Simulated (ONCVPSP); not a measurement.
**Pseudopotential generation for zinc: ONCV, PBEsol**

Task: generate the file, and judge it by its errors in other configurations, its logarithmic derivatives, its ghosts and its cutoff.

Program: ONCVPSP 4.0.1.1 (patched build). Reference atom: PBEsol, scalar-relativistic, spherical and spin-unpolarised. All values are calculated.

### 1 Starting point

The settings as typed:

- element: zinc (Zn, Z = 30)
- type: optimised norm-conserving Vanderbilt (ONCV)
- frozen core: [Ne]
- valence charge: 20
- reference configuration: 3s2 3p6 3d10 4s1 4p1
- partial waves: 3s+4s: rc 1.10 bohr, ncon 3, nbas 7, qcut 11.6 1/bohr, 2 projectors; 3p+4p: rc 1.15 bohr, ncon 4, nbas 8, qcut 11.1 1/bohr, 2 projectors; 3d: rc 0.75 bohr, ncon 3, nbas 7, qcut 12.8 1/bohr, 2 projectors, debl 3.7 Ha; f scattering state at 0.39 Ha: rc 1.10 bohr, ncon 4, nbas 7, qcut 9.3 1/bohr, 2 projectors, debl 1.6 Ha
- local potential: polynomial inside 0.55 bohr (lpopt 1, dvloc0 0 Ha)
- core correction: polynomial model core, fcfact 0.3

An earlier all-electron run gives the scale for the radii.

All-electron outer shells of the reference configuration (PBEsol, scalar-relativistic, ld1.x):

```json
{"shell": "2s", "level (eV)": "-1159.40", "outermost node (bohr)": "0.07", "outermost maximum (bohr)": "0.19"}
{"shell": "2p", "level (eV)": "-1005.59", "outermost node (bohr)": "–", "outermost maximum (bohr)": "0.15"}
{"shell": "3s", "level (eV)": "-131.16", "outermost node (bohr)": "0.28", "outermost maximum (bohr)": "0.59"}
{"shell": "3p", "level (eV)": "-85.50", "outermost node (bohr)": "0.25", "outermost maximum (bohr)": "0.59"}
{"shell": "3d", "level (eV)": "-12.36", "outermost node (bohr)": "–", "outermost maximum (bohr)": "0.57"}
{"shell": "4s", "level (eV)": "-7.41", "outermost node (bohr)": "0.85", "outermost maximum (bohr)": "2.04"}
{"shell": "4p", "level (eV)": "-2.09", "outermost node (bohr)": "0.92", "outermost maximum (bohr)": "2.89"}
```

### 2 The generation run

File Zn.dat:

```
# ATOM AND REFERENCE CONFIGURATION
# atsym  z   nc   nv     iexc    psfile
  Zn 30.00    3    5  -116133      upf
#
#   n    l    f
    1    0    2.00
    2    0    2.00
    2    1    6.00
    3    0    2.00
    3    1    6.00
    3    2   10.00
    4    0    1.00
    4    1    1.00
#
# PSEUDOPOTENTIAL AND OPTIMIZATION
# lmax
    3
#
#   l,   rc,      ep,       ncon, nbas, qcut
    0    1.10    0.00    3    7   11.60
    1    1.15    0.00    4    8   11.10
    2    0.75    0.00    3    7   12.80
    3    1.10    0.39    4    7    9.30
#
# LOCAL POTENTIAL
# lloc, lpopt,  rc(5),   dvloc0
    4    1    0.55    0.00
#
# VANDERBILT-KLEINMAN-BYLANDER PROJECTORs
# l, nproj, debl
    0    2    1.90
    1    2    3.70
    2    2    3.70
    3    2    1.60
#
# MODEL CORE CHARGE
# icmod, fcfact, rcfact
    1    0.30    0.00
#
# LOG DERIVATIVE ANALYSIS
# epsh1, epsh2, depsh
   -6.00    5.00    0.04
#
# OUTPUT GRID
# rlmax, drl
    6.00    0.01
#
# TEST CONFIGURATIONS
# ncnf
    4
# nvcnf
#   n    l    f
    5
    3    0    2.00
    3    1    6.00
    3    2   10.00
    4    0    2.00
    4    1    0.00
#
    5
    3    0    2.00
    3    1    6.00
    3    2   10.00
    4    0    1.00
    4    1    0.00
#
    5
    3    0    2.00
    3    1    6.00
    3    2   10.00
    4    0    0.00
    4    1    0.00
#
    5
    3    0    1.00
    3    1    6.00
    3    2   10.00
    4    0    2.00
    4    1    0.00
#
```

Started as:

```console
$ oncvpsp.x < Zn.dat > Zn.out
```

What the program wrote to Zn.out (without the consistency checks and plot data):

```text
ONCVPSP  (Optimized Norm-Conservinng Vanderbilt PSeudopotential)
scalar-relativistic version 4.0.1.1, modified

#   n    l    f        energy (Ha)
    1    0    2.00    -3.4983443E+02
    2    0    2.00    -4.2607015E+01
    2    1    6.00    -3.6954767E+01
    3    0    2.00    -4.8200176E+00
    3    1    6.00    -3.1420205E+00
    3    2   10.00    -4.5426704E-01
    4    0    1.00    -2.7236440E-01
    4    1    1.00    -7.6953471E-02

Reference configufation results
  iterations    35
  all-electron total energy (Ha)   -1.79441244D+03

Begin loop to  construct optimized pseudo wave functions
and semi-local pseudopoentials for all angular momenta

Calculating optimized projector #   1

 for l=   0

    Fraction of norm inside rc  0.934457
    Optimizing pswf for qcut=  11.59 a_B^-1,  ecut=  67.17 Ha
    Residual kinetic energy error=  1.11D-06 Ha

    Energy error per electron        Cutoff
         Ha          eV             Ha
         0.01000     0.27211       32.78
         0.00100     0.02721       44.76
         0.00010     0.00272       53.33
         0.00001     0.00027       60.12

Calculating optimized projector #   2

 for l=   0

    Fraction of norm inside rc  0.035570
    Optimizing pswf for qcut=  11.59 a_B^-1,  ecut=  67.17 Ha
    Residual kinetic energy error=  4.13D-07 Ha

    Energy error per electron        Cutoff
         Ha          eV             Ha
         0.01000     0.27211       11.62
         0.00100     0.02721       37.55
         0.00010     0.00272       49.09
         0.00001     0.00027       57.49

Calculating optimized projector #   1

 for l=   1

    Fraction of norm inside rc  0.919089
    Optimizing pswf for qcut=  11.12 a_B^-1,  ecut=  61.78 Ha
    Residual kinetic energy error=  6.25D-06 Ha

    Energy error per electron        Cutoff
         Ha          eV             Ha
         0.01000     0.27211       37.87
         0.00100     0.02721       46.65
         0.00010     0.00272       54.02
         0.00001     0.00027       60.20

Calculating optimized projector #   2

 for l=   1

    Fraction of norm inside rc  0.013824
    Optimizing pswf for qcut=  11.12 a_B^-1,  ecut=  61.78 Ha
    Residual kinetic energy error=  3.46D-07 Ha

    Energy error per electron        Cutoff
         Ha          eV             Ha
         0.01000     0.27211       22.29
         0.00100     0.02721       34.18
         0.00010     0.00272       44.29
         0.00001     0.00027       52.41

   Wellstate for l =  2  n =  5
     eigenvalue =   3.2457
     asymptotic potential =   3.7457
     half-point radius =  2.5973

Calculating optimized projector #   1

 for l=   2

    Fraction of norm inside rc  0.480912
    Optimizing pswf for qcut=  12.78 a_B^-1,  ecut=  81.61 Ha
    Residual kinetic energy error=  2.00D-02 Ha

    Energy error per electron        Cutoff
         Ha          eV             Ha
         0.01000     0.27211      115.95
         0.00100     0.02721      344.07

Calculating optimized projector #   2

 for l=   2

    Fraction of norm inside rc  0.050571
    Optimizing pswf for qcut=  12.78 a_B^-1,  ecut=  81.61 Ha
    Residual kinetic energy error=  7.40D-03 Ha

    Energy error per electron        Cutoff
         Ha          eV             Ha
         0.01000     0.27211       78.90
         0.00100     0.02721      132.80
         0.00010     0.00272      310.66
         0.00001     0.00027      617.52

   Wellstate for l =  3  n =  4
     eigenvalue =   0.3900
     asymptotic potential =   0.8900
     half-point radius =  8.0496

   Wellstate for l =  3  n =  5
     eigenvalue =   1.9900
     asymptotic potential =   2.4900
     half-point radius =  4.0523

Calculating optimized projector #   1

 for l=   3

    Fraction of norm inside rc  0.000101
    Optimizing pswf for qcut=   9.32 a_B^-1,  ecut=  43.41 Ha
    Residual kinetic energy error=  3.25D-07 Ha

    Energy error per electron        Cutoff
         Ha          eV             Ha
         0.01000     0.27211        1.10
         0.00100     0.02721        2.55
         0.00010     0.00272        8.18
         0.00001     0.00027       21.61

Calculating optimized projector #   2

 for l=   3

    Fraction of norm inside rc  0.012411
    Optimizing pswf for qcut=   9.32 a_B^-1,  ecut=  43.41 Ha
    Residual kinetic energy error=  7.21D-05 Ha

    Energy error per electron        Cutoff
         Ha          eV             Ha
         0.01000     0.27211       11.92
         0.00100     0.02721       27.17
         0.00010     0.00272       41.53
         0.00001     0.00027       57.37

Construct Vanderbilt / Kleinmman-Bylander projectors

B matrix Hermiticity error, ll=   0
   1   2    5.8750E-04

  Orthonormal projector coefficients  2.5657E+01  3.6631E+00

B matrix Hermiticity error, ll=   1
   1   2    2.2397E-04

  Orthonormal projector coefficients  1.4151E+01  2.4272E+00

B matrix Hermiticity error, ll=   2
   1   2   -5.0500E-04

  Orthonormal projector coefficients -2.5914E+01 -8.8985E+00

B matrix Hermiticity error, ll=   3
   1   2    4.0097E-07

  Orthonormal projector coefficients -3.2760E+01 -1.1634E+01

Model core correction analysis
  based on d2Exc/dn_idn_j

d2excae - all-electron derivatives

   -4.288163D-02   -3.982500D-02   -2.911958D-02   -1.351959D-03
   -5.642292D-04
   -3.989315D-02   -3.821780D-02   -2.819046D-02   -1.231037D-03
   -5.300872D-04
   -2.942425D-02   -2.846340D-02   -2.404785D-02   -9.145106D-04
   -3.714346D-04
   -1.601119D-03   -1.524553D-03   -1.228905D-03   -8.291116D-05
   -2.513134D-05
   -6.178068D-04   -5.944302D-04   -4.445412D-04   -2.964095D-05
   -1.144869D-05

d2excps - pseudofunction derivatives with no core correction

   -4.904357D-02   -4.143669D-02   -3.223491D-02   -1.865112D-03
   -6.512091D-04
   -4.150545D-02   -3.952168D-02   -3.161239D-02   -1.327376D-03
   -5.684855D-04
   -3.253941D-02   -3.188494D-02   -2.629296D-02   -1.040402D-03
   -4.457223D-04
   -2.114340D-03   -1.620831D-03   -1.354761D-03   -1.181186D-04
   -2.972624D-05
   -7.047892D-04   -6.328112D-04   -5.188135D-04   -3.423599D-05
   -1.262399D-05

rms 2nd derivative error    1.932258E-03

Polynomial model core charge

d2excps - pseudofunction derivatives with core correction

   -3.899132D-02   -3.775550D-02   -3.039790D-02   -1.209929D-03
   -5.451399D-04
   -3.782345D-02   -3.743130D-02   -3.032538D-02   -1.091377D-03
   -5.089451D-04
   -3.070204D-02   -3.059791D-02   -2.538724D-02   -9.247362D-04
   -4.096092D-04
   -1.458998D-03   -1.384820D-03   -1.239090D-03   -7.554296D-05
   -2.298390D-05
   -5.986924D-04   -5.732681D-04   -4.826989D-04   -2.749359D-05
   -1.095137D-05

rms 2nd derivative error    1.242234E-03

Pseudoatom total energy -225.980427

Diagnostic tests using Vanderbilt-Kleinman-Bylander pseudopotentials
  1 or more projectors used as specified by nproj input data

   l    rcore       rmatch      e in        delta e   norm test  slope test

   0   1.1058621   1.1394384  -4.8200176   0.0000140   1.0002568   1.0002446
   0   1.1058621   1.1394384  -0.2723644   0.0000107   1.0000713   1.0000538

   1   1.1531527   1.1881649  -3.1420205   0.0000197   1.0002084   1.0002216
   1   1.1531527   1.1881649  -0.0769535   0.0000054   1.0001017   1.0000765

   2   0.7541022   0.7769984  -0.4542670  -0.0007011   0.9999946   0.9987788
   2   0.7541022   0.7769984   3.2457330  -0.0004972   1.0004214   1.0004214

   3   1.1058621   1.1394384   0.3900000   0.0000858   1.0000844   1.0000844
   3   1.1058621   1.1394384   1.9900000   0.0001307   1.0001332   1.0001332

 Testing for bound ghosts
   n   l    E NL Schr. Eq   E Basis Diag.   E Cutoff

   1   0       -4.820004       -4.819988    155.27
   2   0       -0.272354       -0.047121    155.27

   2   1       -3.142001       -3.141980    228.53
   3   1       -0.076948        0.283175    228.53

   3   2       -0.454968       -0.391191    452.71

 Testing for highly-localized positive-energy ghosts
       l    <radius>/rc     E Basis Diag.   E Cutoff

       0        0.987071       18.238202    155.27  WARNING - GHOST(+)

Test configuration 0

   n   l     f        eae           eps        diff
   1   0  2.0000 -349.83442983
   2   0  2.0000  -42.60701493
   2   1  6.0000  -36.95476703
   3   0  2.0000   -4.82001764   -4.82000363    1.40D-05
   3   1  6.0000   -3.14202053   -3.14200083    1.97D-05
   3   2 10.0000   -0.45426704   -0.45496814   -7.01D-04
   4   0  1.0000   -0.27236440   -0.27235372    1.07D-05
   4   1  1.0000   -0.07695347   -0.07694806    5.41D-06

    Total energies and differences
      AE_ref= -1.79441244D+03  AE_tst= -1.79441244D+03  dif=  0.00D+00
      PS_ref= -2.25980427D+02  PS_tst= -2.25980427D+02  dif=  8.53D-14
      PSP excitation error= -8.53D-14

Test configuration 1

   n   l     f        eae           eps        diff
   1   0  2.0000 -349.75222059
   2   0  2.0000  -42.52918286
   2   1  6.0000  -36.87665973
   3   0  2.0000   -4.73783554   -4.73782882    6.72D-06
   3   1  6.0000   -3.05960177   -3.05962269   -2.09D-05
   3   2 10.0000   -0.37369768   -0.37430937   -6.12D-04
   4   0  2.0000   -0.22043144   -0.22042756    3.88D-06

    Total energies and differences
      AE_ref= -1.79441244D+03  AE_tst= -1.79460084D+03  dif= -1.88D-01
      PS_ref= -2.25980427D+02  PS_tst= -2.26168837D+02  dif= -1.88D-01
      PSP excitation error=  1.80D-05

Test configuration 2

   n   l     f        eae           eps        diff
   1   0  2.0000 -350.10909878
   2   0  2.0000  -42.87852933
   2   1  6.0000  -37.22663779
   3   0  2.0000   -5.09328912   -5.09313525    1.54D-04
   3   1  6.0000   -3.41559161   -3.41549547    9.61D-05
   3   2 10.0000   -0.72736627   -0.72812245   -7.56D-04
   4   0  1.0000   -0.51395943   -0.51393044    2.90D-05

    Total energies and differences
      AE_ref= -1.79441244D+03  AE_tst= -1.79423701D+03  dif=  1.75D-01
      PS_ref= -2.25980427D+02  PS_tst= -2.25804985D+02  dif=  1.75D-01
      PSP excitation error= -6.14D-06

Test configuration 3

   n   l     f        eae           eps        diff
   1   0  2.0000 -350.52298413
   2   0  2.0000  -43.28058947
   2   1  6.0000  -37.62968109
   3   0  2.0000   -5.50350710   -5.50319375    3.13D-04
   3   1  6.0000   -3.82627288   -3.82600313    2.70D-04
   3   2 10.0000   -1.13319042   -1.13415794   -9.68D-04

    Total energies and differences
      AE_ref= -1.79441244D+03  AE_tst= -1.79356270D+03  dif=  8.50D-01
      PS_ref= -2.25980427D+02  PS_tst= -2.25130663D+02  dif=  8.50D-01
      PSP excitation error= -1.51D-05

Test configuration 4

   n   l     f        eae           eps        diff
   1   0  2.0000 -350.59783768
   2   0  2.0000  -43.25985582
   2   1  6.0000  -37.61703096
   3   0  1.0000   -5.41310095   -5.42054928   -7.45D-03
   3   1  6.0000   -3.72778362   -3.72856347   -7.80D-04
   3   2 10.0000   -1.00402429   -1.00697464   -2.95D-03
   4   0  2.0000   -0.58854450   -0.58857784   -3.33D-05

    Total energies and differences
      AE_ref= -1.79441244D+03  AE_tst= -1.78953876D+03  dif=  4.87D+00
      PS_ref= -2.25980427D+02  PS_tst= -2.21102125D+02  dif=  4.88D+00
      PSP excitation error= -4.62D-03
```

Run time: 5.2 s. Hardware: 1 thread of Intel Xeon 6975P-C, shared host.

All-electron and pseudo partial waves u(r) = r·R(r), from the program's wave files:

```
r (bohr)   3d AE   3d PS
   0.057  0.0336  0.0060
   0.115  0.1649  0.0472
   0.172  0.3504  0.1477
   0.230  0.5457  0.3157
   0.288  0.7163  0.5284
   0.345  0.8477  0.7434
   0.402  0.9414  0.9306
   0.460  1.0014  1.0695
   0.518  1.0312  1.1408
   0.575  1.0377  1.1399
   0.632  1.0274  1.0856
   0.690  1.0045  1.0181
   0.747  0.9738  0.9738
   0.805  0.9371  0.9371
   0.862  0.8979  0.8978
   0.920  0.8564  0.8563
   0.977  0.8151  0.8150
   1.035  0.7735  0.7734
   1.092  0.7335  0.7333
   1.150  0.6939  0.6938
   1.208  0.6559  0.6557
   1.265  0.6202  0.6199
   1.322  0.5860  0.5858
   1.380  0.5530  0.5528
   1.438  0.5217  0.5215
   1.495  0.4926  0.4924
```

Densities times 4π (e/bohr³); a dash where the program caps the true core:

```
r (bohr)  pseudo valence  true core  model core
   0.057           18.78          –       698.9
   0.172              39          –       531.6
   0.288           79.96      210.6       185.8
   0.402           104.7       27.1        27.1
   0.518           92.65      3.049       3.049
   0.632           60.97     0.3449      0.3449
   0.747           36.24    0.03807     0.03807
   0.862           21.49   0.004228    0.004228
   0.977           12.54  0.0004737   0.0004737
   1.092           7.422  5.408e-05   5.408e-05
   1.208           4.493   6.11e-06    6.11e-06
   1.322           2.843   7.16e-07    7.16e-07
   1.438           1.856      1e-07       1e-07
```

### 3 The configuration tests of the same run

Excitation and ionisation energies from 3s2 3p6 3d10 4s1 4p1, with the error of the potential.

```csv
valence configuration,charge,ΔE all-electron (eV),error AE − PS (meV)
3s2 3p6 3d10 4s2 4p0,0,-5.126,+0.5
3s2 3p6 3d10 4s1 4p0,+1,4.774,-0.2
3s2 3p6 3d10 4s0 4p0,+2,23.123,-0.4
3s1 3p6 3d10 4s2 4p0,+1,132.620,-126
```

### 4 Does it scatter like the atom?

Taken from the files of the generation run. The phase is arctan(r·R′/R) of the radial function R, unwrapped, with energies in Ha. A pole is an energy at which the radial function vanishes at the test radius. The pseudo phase is shifted by a multiple of π to meet the all-electron one at the reference energy. Levels narrower than the energy grid can be missing from the poles. The last column is the largest difference on the grid between −0.5 and +0.5 Ha.

```tsv
channel	radius (bohr)	reference (Ha)	poles AE	poles PS	window around the reference with phases within 0.05 rad (Ha)	largest difference near zero (rad)
s	1.12	-0.27	-3.85	-3.85	the whole range	0.000
p	1.17	-0.08	-2.24	-2.24	the whole range	0.000
d	0.76	-0.45	4.78	4.78	the whole range	0.000
f	1.12	0.39	none	none	the whole range	0.000
```

Phases (rad) along the scan:

```
E (Ha)    d AE    d PS    f AE    f PS
 -5.96   0.805   0.804   1.304   1.304
 -5.40   0.718   0.717   1.294   1.294
 -4.84   0.608   0.608   1.282   1.282
 -4.28   0.468   0.467   1.269   1.269
 -3.72   0.289   0.288   1.254   1.254
 -3.16   0.071   0.070   1.237   1.237
 -2.60  -0.177  -0.178   1.217   1.217
 -2.04  -0.430  -0.431   1.194   1.194
 -1.48  -0.660  -0.660   1.167   1.167
 -0.92  -0.851  -0.851   1.135   1.135
 -0.36  -1.002  -1.003   1.096   1.096
  0.20  -1.122  -1.122   1.046   1.046
  0.76  -1.217  -1.217   0.983   0.983
  1.32  -1.294  -1.294   0.900   0.900
  1.88  -1.357  -1.357   0.786   0.787
  2.44  -1.410  -1.410   0.628   0.628
  3.00  -1.456  -1.456   0.405   0.405
  3.56  -1.496  -1.496   0.105   0.105
  4.12  -1.532  -1.532  -0.246  -0.246
  4.68  -1.565  -1.565  -0.574  -0.574
```

### 5 Summary of results

| quantity | value |
| --- | --- |
| cutoffs | not determined |
| bound ghosts | none found |
| GHOST(+) flags | s at 496 eV |
| largest miss of a reference level | 19 meV (3d) |
| largest test error (AE − PS) | -126 meV, for 3s1 3p6 3d10 4s2 4p0 |
| largest phase difference near zero energy, channels read | 0.000 rad |
| rms error of d²Exc/dn², without and with the model core | 1.93 and 1.24 mHa |

The worst unpolarised test, 3s1 3p6 3d10 4s2 4p0, is off by 126 meV on 132.6 eV; by total energies transferability rates as fair for so large an energy. That test lies far up in energy; among those under 40 eV, nearer to bonding, the largest error is 0.5 meV. No common cutoff is read, since the d wave doesn't reach the tolerances within the program's table (it needs 116 Ha for the loosest): the potential is too hard for practical use. No bound ghost shows below the valence levels. Near zero energy the phases of the channels with partial waves agree within 0.001 rad. The program also flags highly localised states, GHOST(+) (s). These are tests on the free atom; a crystal test is still owed.
